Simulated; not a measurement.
# Ba2C3: one candidate structure

Aim: relax Ba2C3 from this start, A-type sesquioxide type (P-3m1, No. 164), and see where it ends.

Program: an electronic-structure code. Level of theory: DFT PBE, scalar-relativistic, plane waves, PAW. These are calculated values, not measurements.

3 further runs of the same task are left out: 3 set aside as unsound or not needed.

**1. The system as given**

The structure is trigonal, space group P-3m1 (No. 164). Conventional cell: a = 4.144 Å, b = 4.144 Å, c = 6.447 Å, α = 90.00°, β = 90.00°, γ = 120.00°. Ba (site symmetry 3m) has 7 C at 2.50 to 2.87 Å as nearest neighbours. C (site symmetry -3m) is surrounded by 6 Ba at 2.87 Å. Around C (site symmetry 3m) lie 4 Ba at 2.50 to 2.58 Å.

As a file:

```xyz
5
Lattice="4.1435 0.0000 0.0000 -2.0718 3.5884 0.0000 0.0000 0.0000 6.4467" Properties=species:S:1:pos:R:3 pbc="T T T"
Ba    0.0000    2.3923    1.5794
Ba    2.0718    1.1961    4.8672
C     0.0000    0.0000    0.0000
C     0.0000    2.3923    4.1581
C     2.0718    1.1961    2.2886
```

This is candidate A: A-type sesquioxide type (P-3m1, No. 164).

**2. Quick check of gap, pressure and forces (candidate A)**

File input.yaml:

```yaml
crystal:
  lattice:
    - [4.1435317656, 0.0, 0.0]
    - [-2.0717658828, 3.5884037704, 0.0]
    - [0.0, 0.0, 6.4466623663]
  atoms:
    - { symbol: Ba, position: [0.3333333333, 0.6666666667, 0.245] }
    - { symbol: Ba, position: [0.6666666667, 0.3333333333, 0.755] }
    - { symbol: C, position: [0.0, 0.0, 0.0] }
    - { symbol: C, position: [0.3333333333, 0.6666666667, 0.645] }
    - { symbol: C, position: [0.6666666667, 0.3333333333, 0.355] }
basis:
  ecutwfc: 420
kpoints:
  mp_grid: { grid: [6, 6, 4] }
hamiltonian:
  xc: pbe
scf:
  occupations: { method: gaussian, width: 0.1 }
  lower_state_search: "off"
output:
  forces: true
  stress: true
  eigenvalues: true
```

The run is started by

```sh
> dft run input.yaml --threads 1 --pin off --max-ram 2560MiB --backend cpu --events-out ev --progress --plain --runs-dir out
```

Standard output, cut to the lines that bear on the results:

```text
[...]
SCF converged after 7 iterations
Free energy (F): -12639.427186 eV
[...]
E sigma→0 (E₀):  -12639.409537 eV
Entropy (-TS):   -0.035298 eV (-7.060 meV/atom)
Fermi energy:    8.547674 eV
[...]
--- Forces (eV/Å), atoms counted from 1 ---
  atom   1  Ba    -0.00000000     0.00000000    -2.08242206
  atom   2  Ba     0.00000000    -0.00000000     2.08242206
  atom   3  C     -0.00000000    -0.00000000     0.00000000
  atom   4  C      0.00000000    -0.00000000    -0.32303111
  atom   5  C      0.00000000     0.00000000     0.32303111
[...]
--- Stress (GPa, compression-positive) ---
       11.756192      -0.000000       0.000000
        0.000000      11.756192      -0.000000
        0.000000       0.000000       9.528098
  P = ⅓ Tr σ = 11.0135 GPa (110.135 kbar)
--- Band table (eV; the first three rows and the last of 24) ---
  k-point 0: bands = ["-17.1045", "-16.8695", "-4.2402", "-2.3177", "-2.3177", "-2.0562", "-2.0562", "-1.8407", "-0.4991", "0.1123", "2.1765", "6.9379", "6.9379", "7.4169", "7.4169", "7.5752", "7.6901", "9.2789", "9.2789", "9.9251", "13.2245"]
[...]
```

It took 3.3 s on 1 thread of Arm Neoverse V1, shared host; peak memory 0.35 GiB.

From the probe: pressure 11.0 GPa, largest force 2.08 eV/Å, gap on this mesh none (metal). Stress or forces are large, so a loose relaxation on a coarse mesh comes first.

[end of part 1 of 4]
